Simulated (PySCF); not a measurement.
**InGe (quartet): the SCF solver's settings**

Do solver options change the result for InGe (quartet), or only the number of cycles?

Computed with PySCF 2.14.0. Level: each script names its method and basis.

3 further runs of the same task are left out: 2 for a known fault of the program, 1 that didn't finish.

## 1. Where the work starts

InGe (quartet): 2 atoms, charge 0, spin multiplicity 4.

Bond lengths: In1–Ge2 2.422 Å.

## 2. The base run

input.py

```python
from pyscf import gto, scf

mol = gto.M(
    atom='In 0 0 0; Ge 0 0 2.422',
    basis='3-21g',
    charge=0,
    spin=3,
    verbose=4,
)
mf = scf.UHF(mol)
mf.kernel()
mf.nuc_grad_method().kernel()
mf.dip_moment()
print('orbital energies (hartree):', [e[max(0, n-3):n+3].round(4) for e, n in zip(mf.mo_energy, mol.nelec)])
```

Started as:

```
> python input.py
```

The log of this run is left out.

In short: E(SCF) = -7780.047097 Eh, 11 cycles, ⟨S²⟩ = 3.768, μ = 1.74 D, gradient on the second atom -0.0625 Eh/bohr.

No relativity is included for the heavy element. The bond length is a typed value, not an optimised one. The quartet is typed in the script; nothing here shows that it is the ground state.

## 3. Point-group symmetry on

Run 1 changes point-group symmetry: off → on.

input.py, as its differences from that of step 2:

```diff
@@ -7,2 +7,3 @@
     spin=3,
+    symmetry=True,
     verbose=4,
```

Started as:

```
> python input.py
```

Output, cut to the lines that bear on the results:

```text
[lines on the frontier levels of each cycle are left out]
PySCF version 2.14.0

[INPUT] verbose = 4
[INPUT] num. atoms = 2
[INPUT] num. electrons = 81
[INPUT] charge = 0
[INPUT] spin (= nelec alpha-beta = 2S) = 3
[INPUT] symmetry True subgroup None
[INPUT] Mole.unit = angstrom
[INPUT] Symbol           X                Y                Z      unit          X                Y                Z       unit  Magmom
[INPUT]  1 In     0.000000000000   0.000000000000   0.000000000000 AA    0.000000000000   0.000000000000   0.000000000000 Bohr   0.0
[INPUT]  2 Ge     0.000000000000   0.000000000000   2.422000000000 AA    0.000000000000   0.000000000000   4.576916673697 Bohr   0.0

nuclear repulsion = 342.588714584046
point group symmetry = Coov
symmetry origin: [0.         0.         1.80816461]
symmetry axis x: [1. 0. 0.]
symmetry axis y: [0. 1. 0.]
symmetry axis z: [0. 0. 1.]
num. orbitals of irrep A1 = 23
num. orbitals of irrep E1x = 12
num. orbitals of irrep E1y = 12
num. orbitals of irrep E2x = 3
num. orbitals of irrep E2y = 3
number of shells = 23
number of NR pGTOs = 135
number of NR cGTOs = 53
basis = 3-21g
ecp = {}

******** <class 'pyscf.scf.uhf_symm.SymAdaptedUHF'> ********
method = SymAdaptedUHF
initial guess = minao
damping factor = 0
level_shift factor = 0
DIIS = <class 'pyscf.scf.diis.CDIIS'>
diis_start_cycle = 1
diis_space = 8
diis_damp = 0
SCF conv_tol = 1e-09
SCF conv_tol_grad = None
SCF max_cycles = 50
direct_scf = True
direct_scf_tol = 1e-13
number electrons alpha = 42  beta = 39
Freeze 0 electrons in irreps []
    81 free electrons in irreps A1 E1x E1y E2x E2y
Set gradient conv threshold to 3.16228e-05
init E= -7766.25882670574

cycle= 1 E= -7780.03418882749  delta_E= -13.8  |g|= 0.0974  |ddm|= 1.28
cycle= 2 E= -7780.04388583102  delta_E= -0.0097  |g|= 0.0268  |ddm|= 0.311
cycle= 3 E= -7780.04575047768  delta_E= -0.00186  |g|= 0.0134  |ddm|= 0.123
cycle= 4 E= -7780.04638709736  delta_E= -0.000637  |g|= 0.00712  |ddm|= 0.0817
cycle= 5 E= -7780.04672170747  delta_E= -0.000335  |g|= 0.00479  |ddm|= 0.052
cycle= 6 E= -7780.04700036132  delta_E= -0.000279  |g|= 0.00254  |ddm|= 0.0596
cycle= 7 E= -7780.04708740001  delta_E= -8.7e-05  |g|= 0.000933  |ddm|= 0.0465
cycle= 8 E= -7780.04709603526  delta_E= -8.64e-06  |g|= 0.000288  |ddm|= 0.0199
cycle= 9 E= -7780.04709658745  delta_E= -5.52e-07  |g|= 5.41e-05  |ddm|= 0.00549
cycle= 10 E= -7780.04709659824  delta_E= -1.08e-08  |g|= 1.14e-05  |ddm|= 0.000555
cycle= 11 E= -7780.0470965987  delta_E= -4.58e-10  |g|= 2.43e-06  |ddm|= 0.000117
Extra cycle  E= -7780.04709659872  delta_E= -2.18e-11  |g|= 1.15e-06  |ddm|= 1.11e-05
converged SCF energy = -7780.04709659872  <S^2> = 3.7684416  2S+1 = 4.0092102

******** <class 'pyscf.grad.uhf.Gradients'> for <class 'pyscf.scf.uhf_symm.SymAdaptedUHF'> ********
unit = Eh/Bohr
--------------- SymAdaptedUHF gradients ---------------
         x                y                z
0 In     0.0000000000     0.0000000000     0.0625142334
1 Ge     0.0000000000     0.0000000000    -0.0625142334
----------------------------------------------
Dipole moment(X, Y, Z, Debye):  0.00000,  0.00000, -1.73787
orbital energies (hartree): [array([-0.2832, -0.2832, -0.2684,  0.0259,  0.0259,  0.114 ]), array([-1.0913, -0.5254, -0.3058,  0.0036,  0.0036,  0.0215])]
```

It took 2.8 s on 1 thread, shared host.

Outcome: E(SCF) = -7780.047097 Eh (no change), 11 cycles, ⟨S²⟩ = 3.768, μ = 1.74 D, gradient on the second atom -0.0625 Eh/bohr.

## 4. Second-order solver on

Run 2 changes second-order solver: off → on.

input.py, as its differences from that of step 2:

```diff
@@ -10,2 +10,3 @@
 mf = scf.UHF(mol)
+mf = mf.newton()
 mf.kernel()
```

Started as:

```
> python input.py
```

Output:

```text
[... 7 set-up lines left out, the same as in an earlier log ...]
[INPUT] symmetry False subgroup None
[... 12 set-up lines left out, the same as in an earlier log ...]
******** <class 'pyscf.soscf.newton_ah.SecondOrderUHF'> ********
method = SecondOrderUHF
[... 13 set-up lines left out, the same as in an earlier log ...]
******** <class 'pyscf.scf.uhf.UHF'> Newton solver flags ********
SCF tol = 1e-09
conv_tol_grad = None
max. SCF cycles = 50
[... 2 set-up lines left out, the same as in an earlier log ...]
max_cycle_inner = 12
max_stepsize = 0.05
ah_start_tol = 1e+09
ah_level_shift = 0
ah_conv_tol = 1e-12
ah_lindep = 1e-14
ah_start_cycle = 1
ah_max_cycle = 40
ah_grad_trust_region = 2.5
kf_interval = 4
kf_trust_region = 5
canonicalization = True
Set conv_tol_grad to 3.16228e-05
[... the frontier-level lines of each cycle are left out ...]
[... 1 set-up line left out, the same as in an earlier log ...]
[... 1 set-up line left out, the same as in an earlier log ...]
Initial guess E= -7780.03418882748  |g|= 0.0973833
macro= 0  E= -7780.04687713665  delta_E= -0.0126883  |g|= 0.0131364  3 KF 12 JK
macro= 1  E= -7780.04709654102  delta_E= -0.000219404  |g|= 0.00107274  3 KF 9 JK
macro= 2  E= -7780.04709659871  delta_E= -5.76902e-08  |g|= 1.38622e-05  2 KF 7 JK
macro= 3  E= -7780.04709659871  delta_E= -7.27596e-12  |g|= 4.97795e-06  1 KF 2 JK
Canonicalize SCF orbitals
macro X = 4  E=-7780.04709659871  |g|= 4.97795e-06  total 10 KF 35 JK
converged SCF energy = -7780.04709659871  <S^2> = 3.7684408  2S+1 = 4.0092098

******** <class 'pyscf.grad.uhf.Gradients'> for <class 'pyscf.soscf.newton_ah.SecondOrderUHF'> ********
unit = Eh/Bohr
--------------- SecondOrderUHF gradients ---------------
         x                y                z
0 In    -0.0000000000     0.0000000000     0.0625140320
1 Ge     0.0000000000    -0.0000000000    -0.0625140320
----------------------------------------------
Dipole moment(X, Y, Z, Debye):  0.00000, -0.00000, -1.73796
orbital energies (hartree): [array([-0.2832, -0.2832, -0.2684,  0.0259,  0.0259,  0.114 ]), array([-1.0913, -0.5254, -0.3058,  0.0036,  0.0036,  0.0215])]
```

Wall time 3 s (1 thread, shared host).

Outcome: E(SCF) = -7780.047097 Eh (no change), 4 macro-iterations, ⟨S²⟩ = 3.768, μ = 1.74 D, gradient on the second atom -0.0625 Eh/bohr.

## 5. Level shift 0.3 hartree

Run 3 changes level shift: none → 0.3 hartree.

input.py, as its differences from that of step 2:

```diff
@@ -10,2 +10,3 @@
 mf = scf.UHF(mol)
+mf.level_shift = 0.3
 mf.kernel()
```

Started as:

```
> python input.py
```

Output:

```text
[... 20 set-up lines left out, the same as in an earlier log ...]
******** <class 'pyscf.scf.uhf.UHF'> ********
method = UHF
[... 2 set-up lines left out, the same as in an earlier log ...]
level_shift factor = 0.3
[... 11 set-up lines left out, the same as in an earlier log ...]
init E= -7766.25882670574
[... the frontier-level lines of each cycle are left out ...]

cycle= 1 E= -7780.03054496269  delta_E= -13.8  |g|= 0.122  |ddm|=  1.2
cycle= 2 E= -7780.04236645562  delta_E= -0.0118  |g|= 0.0399  |ddm|= 0.274
cycle= 3 E= -7780.04504073067  delta_E= -0.00267  |g|= 0.0217  |ddm|= 0.132
cycle= 4 E= -7780.04621233512  delta_E= -0.00117  |g|= 0.0107  |ddm|= 0.105
cycle= 5 E= -7780.04658990901  delta_E= -0.000378  |g|= 0.0063  |ddm|= 0.0602
cycle= 6 E= -7780.04678760489  delta_E= -0.000198  |g|= 0.00435  |ddm|= 0.0404
cycle= 7 E= -7780.04692716035  delta_E= -0.00014  |g|= 0.00318  |ddm|= 0.0299
cycle= 8 E= -7780.04701418997  delta_E= -8.7e-05  |g|= 0.00236  |ddm|= 0.0239
cycle= 9 E= -7780.04706678499  delta_E= -5.26e-05  |g|= 0.00163  |ddm|= 0.0228
cycle= 10 E= -7780.04708712972  delta_E= -2.03e-05  |g|= 0.00109  |ddm|= 0.0159
cycle= 11 E= -7780.047093945  delta_E= -6.82e-06  |g|= 0.000664  |ddm|= 0.00931
cycle= 12 E= -7780.04709594447  delta_E= -2e-06  |g|= 0.000351  |ddm|= 0.0048
cycle= 13 E= -7780.04709643789  delta_E= -4.93e-07  |g|= 0.000184  |ddm|= 0.00227
cycle= 14 E= -7780.04709655978  delta_E= -1.22e-07  |g|= 9.09e-05  |ddm|= 0.001
cycle= 15 E= -7780.04709658904  delta_E= -2.93e-08  |g|= 4.39e-05  |ddm|= 0.000484
cycle= 16 E= -7780.04709659616  delta_E= -7.12e-09  |g|= 2.16e-05  |ddm|= 0.000259
cycle= 17 E= -7780.04709659799  delta_E= -1.83e-09  |g|= 1.1e-05  |ddm|= 0.000143
cycle= 18 E= -7780.04709659852  delta_E= -5.22e-10  |g|= 5.77e-06  |ddm|= 8.6e-05
Extra cycle  E= -7780.04709659864  delta_E= -1.2e-10  |g|= 3.35e-06  |ddm|= 3.76e-05
converged SCF energy = -7780.04709659864  <S^2> = 3.7684413  2S+1 = 4.0092101

******** <class 'pyscf.grad.uhf.Gradients'> for <class 'pyscf.scf.uhf.UHF'> ********
unit = Eh/Bohr
--------------- UHF gradients ---------------
         x                y                z
0 In     0.0000000000     0.0000000000     0.0625135009
1 Ge    -0.0000000000    -0.0000000000    -0.0625135009
----------------------------------------------
Dipole moment(X, Y, Z, Debye):  0.00000,  0.00000, -1.73792
orbital energies (hartree): [array([-0.2832, -0.2832, -0.2684,  0.0259,  0.0259,  0.114 ]), array([-1.0913, -0.5254, -0.3058,  0.0036,  0.0036,  0.0215])]
```

It took 2.9 s on 1 thread, shared host.

Result: E(SCF) = -7780.047097 Eh (no change), 18 cycles, ⟨S²⟩ = 3.768, μ = 1.74 D, gradient on the second atom -0.0625 Eh/bohr.

## 6. All runs together

| run | E(SCF) (hartree) | from base (eV) | cycles | gap, α spin (eV) | SCF dipole (D) |
| --- | --- | --- | --- | --- | --- |
| base | -7780.047097 | 0 | 11 | 8.01 | 1.74 |
| point-group symmetry on | -7780.047097 | 0.0000 | 11 | 8.01 | 1.74 |
| second-order solver on | -7780.047097 | 0.0000 | 4 macro | 8.01 | 1.74 |
| level shift 0.3 hartree | -7780.047097 | 0.0000 | 18 | 8.01 | 1.74 |

Wall time on 1 thread, shared host, start-up included: base 2.9 s; point-group symmetry on 2.8 s; second-order solver on 3 s; level shift 0.3 hartree 2.9 s.

Distance from each run's final energy (log10 hartree) by cycle:

| run | cycle 1 | cycle 2 | cycle 3 | cycle 5 | cycle 8 | cycle 12 |
| --- | --- | --- | --- | --- | --- | --- |
| base | -1.9 | -2.5 | -2.9 | -3.4 | -6.2 | done |
| point-group symmetry on | -1.9 | -2.5 | -2.9 | -3.4 | -6.2 | done |
| second-order solver on | -3.7 | -7.2 | < -11 | done | done | done |
| level shift 0.3 hartree | -1.8 | -2.3 | -2.7 | -3.3 | -4.1 | -6.2 |

In words: No change of the SCF energy comes from point-group symmetry on or second-order solver on or level shift 0.3 hartree. The base needs 11 cycles and the run with level shift 0.3 hartree needs 18.
